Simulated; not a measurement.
# SnSe: elastic constants, part 3 of 3

The task, for SnSe: find the equilibrium cell, tighten the relaxation for response calculations and compute the elastic constants.

DFT r2SCAN, scalar-relativistic, plane waves, PAW. Earlier steps stand in the parts before.

### 4 Relaxing cell and atoms

The input, input.yaml:

```yaml
crystal:
  lattice:
    - [3.6694993122, 0.0, 0.0]
    - [0.0, 3.6694993122, 0.0]
    - [0.0, 0.0, 3.6694993122]
  atoms:
    - { symbol: Sn, position: [0.5, 0.5, 0.5] }
    - { symbol: Se, position: [0.0, 0.0, 0.0] }
basis:
  ecutwfc: 500
kpoints:
  mp_grid: { grid: [12, 12, 12] }
hamiltonian:
  xc: r2scan
scf:
  occupations: { method: gaussian, width: 0.1 }
output:
  forces: true
  stress: true
  eigenvalues: true
  write_density: true
  write_potential: true
  elf: true
  volumetric_format: npy
relax:
  adjacent_minimum: "off"
  f_tol: 0.005
  max_steps: 80
  cell: { stress_tol: 0.05 }
```

Run with:

```sh
> dft run input.yaml --threads 1 --pin off --max-ram 2560MiB --backend cpu --events-out ev --progress --plain --runs-dir out
```

The program printed, shortened:

```text
Warning: RAYON_NUM_THREADS=1 ignored (pool sized by the plan → 1); use --threads N
[...]
Pseudopotentials: kind: paw
Pseudopotential: Sn, paw, valence charge 14, recommended cutoff 500 eV (meta_gga), Sn.paw
Pseudopotential: Se, paw, valence charge 16, recommended cutoff 500 eV (meta_gga), Se.paw
Functional definition: r2SCAN
[...]
Crystal: 2 atoms, lattice volume = 49.411 Å³
[...]
--- Relaxed structure (2 steps of the walk, 2 accepted, 1 SCFs on fresh bases) ---
  F+E_penalty+E_count = -11516.98927482 eV   max|allowed force component| = 3.155e-30 eV/Å   (the final SCF, on the basis selected at the relaxed cell)
  cell:  # Å, volume = 49.1300 Å³
    - [3.6625389501809957, 0.0, 6.419766481290786e-35]
    - [-3.209883240645393e-35, 3.6625389501809957, 0.0]
    - [3.209883240645393e-35, 0.0, 3.6625389501809957]
  atoms:
    - { symbol: Sn, position: [0.5, 0.5, 0.5] }
    - { symbol: Se, position: [1.093433656593653e-36, 1.093433656593653e-36, 2.186867313187306e-36] }
```

It took 57 s on 1 thread of Intel Xeon at 2.50GHz (Skylake/Cascade Lake), shared host; peak memory 0.52 GiB.

Step by step:

| step | energy from step 1 (eV/cell) | largest force component (eV/Å) | pressure (GPa) | volume (Å³) |
| --- | --- | --- | --- | --- |
| 1 | 0.0000 | 0.0000 | -0.25 | 49.41 |
| 2 | -0.0002 | 0.0000 | 0.05 | 49.13 |
| 3 | -0.0002 | 0.0000 | 0.05 | 49.13 |

Step 1 is the start. Step 3 repeats the geometry before it on a plane-wave basis chosen anew for that cell, so its energy need not be comparable with the rows above.

|  | before | after | change |
| --- | --- | --- | --- |
| a (Å) | 3.669 | 3.663 | -0.2 % |
| b (Å) | 3.669 | 3.663 | -0.2 % |
| c (Å) | 3.669 | 3.663 | -0.2 % |
| volume (Å³/atom) | 24.71 | 24.56 | -0.6 % |
| shortest distance (Å) | 3.178 | 3.172 | -0.2 % |
| space group (0.01 Å) | Pm-3m | Pm-3m | same |

Forces and stress were held to the start's 48 operations: a distortion of lower symmetry was not tested.

Density in a lattice plane of the grid's cell (edges 3.66 and 3.66 Å, at 0.000 of the third edge), which holds Se.

Ten even steps from '0' (0.07 e/Å³) to '9' (45.34 e/Å³):
```
753100000000000000000135
321000000000000000000012
100000000000000000000000
000000000000000000000000
000000000000000000000000
000000000000000000000000
000000000000000000000000
000000000000000000000000
000000000000000000000000
000000000000000000000000
000000000000000000000000
000000000000000000000000
000000000000000000000000
000000000000000000000000
000000000000000000000000
000000000000000000000000
100000000000000000000000
321000000000000000000012
753100000000000000000135
974100000000000000000147
```
Columns run along the first of these edges and rows up along the second, over one cell in 24 and 20 even steps from the bottom left corner. Atoms in the plane (fractional): Se at (0.00, 0.00).

ELF in the same plane.

Ten even steps from ' ' (0.07) to '@' (0.79):
```
..::==**%%@@@@@@##++::      ::++##@@@@@@%%**==::
==++**%%@@@@@@%%##==..      ..==##%%@@@@@@%%**++
##%%%%@@@@@@@@%%**==..      ..==**%%@@@@@@@@%%%%
@@@@@@@@@@@@%%##++--..      ..--++##%%@@@@@@@@@@
@@@@@@@@@@%%##**==::          ::==**##%%@@@@@@@@
%%%%%%%%####++==::..          ..::==++####%%%%%%
********++==--::..              ..::--==++******
------::::....                      ....::::----
                                                
                                                
                                                
------::::....                      ....::::----
********++==--::..              ..::--==++******
%%%%%%%%####++==::..          ..::==++####%%%%%%
@@@@@@@@@@%%##**==::          ::==**##%%@@@@@@@@
@@@@@@@@@@@@%%##++--..      ..--++##%%@@@@@@@@@@
##%%%%@@@@@@@@%%**==..      ..==**%%@@@@@@@@%%%%
==++**%%@@@@@@%%##==..      ..==##%%@@@@@@%%**++
..::==**%%@@@@@@##++::      ::++##@@@@@@%%**==::
  ..--**%%@@@@@@##++::      ::++##@@@@@@%%**--..
```
Columns run along the first of these edges and rows up along the second, over one cell in 24 and 20 even steps from the bottom left corner. Atoms in the plane (fractional): Se at (0.00, 0.00).

Both are smooth fields of the valence electrons: close to the nuclei they are not physical.

The highest ELF values outside the cores: 0.80 in the shell around Se, 0.9 Å from Se.

### 5 Tight relaxation for the response runs, with the smearing for a metal

Response runs need a geometry at rest under their own mesh and occupations; hence this stricter relaxation.

The input, input.yaml:

```yaml
crystal:
  lattice:
    - [3.6625389502, 0.0, 0.0]
    - [0.0, 3.6625389502, 0.0]
    - [0.0, 0.0, 3.6625389502]
  atoms:
    - { symbol: Sn, position: [0.5, 0.5, 0.5] }
    - { symbol: Se, position: [0.0, 0.0, 0.0] }
basis:
  ecutwfc: 500
kpoints:
  mp_grid: { grid: [12, 12, 12] }
hamiltonian:
  xc: r2scan
scf:
  occupations: { method: fermi_dirac, width: 0.15 }
output:
  forces: true
  stress: true
  eigenvalues: true
relax:
  adjacent_minimum: "off"
  f_tol: 0.001
  max_steps: 60
  cell: { stress_tol: 0.01 }
```

Run with:

```sh
> dft run input.yaml --threads 1 --pin off --max-ram 2560MiB --backend cpu --events-out ev --progress --plain --runs-dir out
```

The program printed, shortened:

```text
Warning: RAYON_NUM_THREADS=1 ignored (pool sized by the plan → 1); use --threads N
[...]
[... 4 set-up lines as earlier in the session ...]
[...]
Crystal: 2 atoms, lattice volume = 49.130 Å³
[...]
  F+E_penalty+E_count = -11517.01831259 eV   max|allowed force component| = 2.827e-30 eV/Å   (the final SCF, on the basis selected at the relaxed cell)
  cell:  # Å, volume = 49.1858 Å³
    - [3.6639249383856645, 0.0, 6.419766481290786e-35]
    - [0.0, 3.6639249383856645, -2.0061770254033706e-36]
    - [6.419766481290786e-35, 0.0, 3.6639249383856645]
  atoms:
    - { symbol: Sn, position: [0.5, 0.5, 0.5] }
    - { symbol: Se, position: [1.7117369370346725e-36, -1.7117369370346725e-37, 4.021529366771898e-87] }
```

Run time: 42 s. Hardware: 1 thread of Intel Xeon at 2.50GHz (Skylake/Cascade Lake), shared host; peak memory 0.51 GiB.

Step by step:

| step | E - E(step 1) (eV/cell) | largest force component (eV/Å) | pressure (GPa) | volume (Å³) |
| --- | --- | --- | --- | --- |
| 1 | 0.0000 | 0.0000 | 0.05 | 49.13 |
| 2 | 0.0000 | 0.0000 | -0.01 | 49.19 |
| 3 | 0.0000 | 0.0000 | -0.01 | 49.19 |

Step 1 is the start. Step 3 repeats the geometry before it on a plane-wave basis chosen anew for that cell, so its energy need not be comparable with the rows above.

|  | before | after | change |
| --- | --- | --- | --- |
| a (Å) | 3.663 | 3.664 | 0.0 % |
| b (Å) | 3.663 | 3.664 | 0.0 % |
| c (Å) | 3.663 | 3.664 | 0.0 % |
| volume (Å³/atom) | 24.56 | 24.59 | +0.1 % |
| shortest distance (Å) | 3.172 | 3.173 | 0.0 % |
| space group (0.01 Å) | Pm-3m | Pm-3m | same |

Forces and stress were held to the start's 48 operations: a distortion of lower symmetry was not tested.

### 6 Elastic constants, atoms relaxed

The input, input.yaml:

```yaml
crystal:
  lattice:
    - [3.6639249384, 0.0, 0.0]
    - [0.0, 3.6639249384, 0.0]
    - [0.0, 0.0, 3.6639249384]
  atoms:
    - { symbol: Sn, position: [0.5, 0.5, 0.5] }
    - { symbol: Se, position: [0.0, 0.0, 0.0] }
basis:
  ecutwfc: 500
kpoints:
  mp_grid: { grid: [12, 12, 12] }
hamiltonian:
  xc: r2scan
scf:
  occupations: { method: fermi_dirac, width: 0.15 }
output:
  forces: true
  stress: true
  eigenvalues: true
elastic:
  mode: relaxed_ion
  amplitude: 0.005
```

Run with:

```sh
> dft run input.yaml --threads 1 --pin off --max-ram 2560MiB --backend cpu --events-out ev --progress --plain --runs-dir out
```

The program printed, shortened:

```text
Warning: RAYON_NUM_THREADS=1 ignored (pool sized by the plan → 1); use --threads N
band count auto-derived: 20 (N_el = 30.0; filled up to band 15; 19 by the electrons, moments and atoms)
[...]
[... 4 set-up lines as earlier in the session ...]
[...]
         δ    σ_23 (GPa)             F (eV)   n_scf  n_hpsi   n_pw
    -1.000e-2       0.0317      -11517.0183606      11  135068   1268   relax 0 steps, max|allowed force component| 1.19e-29 eV/Å
    -5.000e-3       0.0160      -11517.0183241       6  105206   1268   relax 0 steps, max|allowed force component| 1.26e-29 eV/Å
     5.000e-3      -0.0160      -11517.0183241       6  104182   1268   relax 0 steps, max|allowed force component| 1.26e-29 eV/Å
     1.000e-2      -0.0317      -11517.0183606       9  115763   1268   relax 0 steps, max|allowed force component| 4.80e-29 eV/Å
```

It took 5.7 min on 1 thread of Intel Xeon at 2.50GHz (Skylake/Cascade Lake), shared host; peak memory 0.71 GiB.

### 7 What came out

What follows sums up all 3 parts. Changes of volume or cell count from the first structure of part 1.

```
                                                               quantity                                                                      value
                                                           relaxed cell  a = 3.664 Å, b = 3.664 Å, c = 3.664 Å, α = 90.00°, β = 90.00°, γ = 90.00°
                                                   space group (0.01 Å)                                                            Pm-3m (No. 221)
                                                                 volume                                                              24.59 Å³/atom
formation energy (elements from runs with the same settings, not shown)                                                              -0.11 eV/atom
                                            C11, C12, C44 (relaxed-ion)                                                            109, 25, -3 GPa
```

The volume changed by +53 %, so the start was far from this level's equilibrium or the structure changed its character. The relaxed-ion tensor has an eigenvalue of -3.2 GPa, so some strain lowers the energy: the cell is mechanically unstable. In a metal such response values depend on mesh and smearing, which were not converged here.
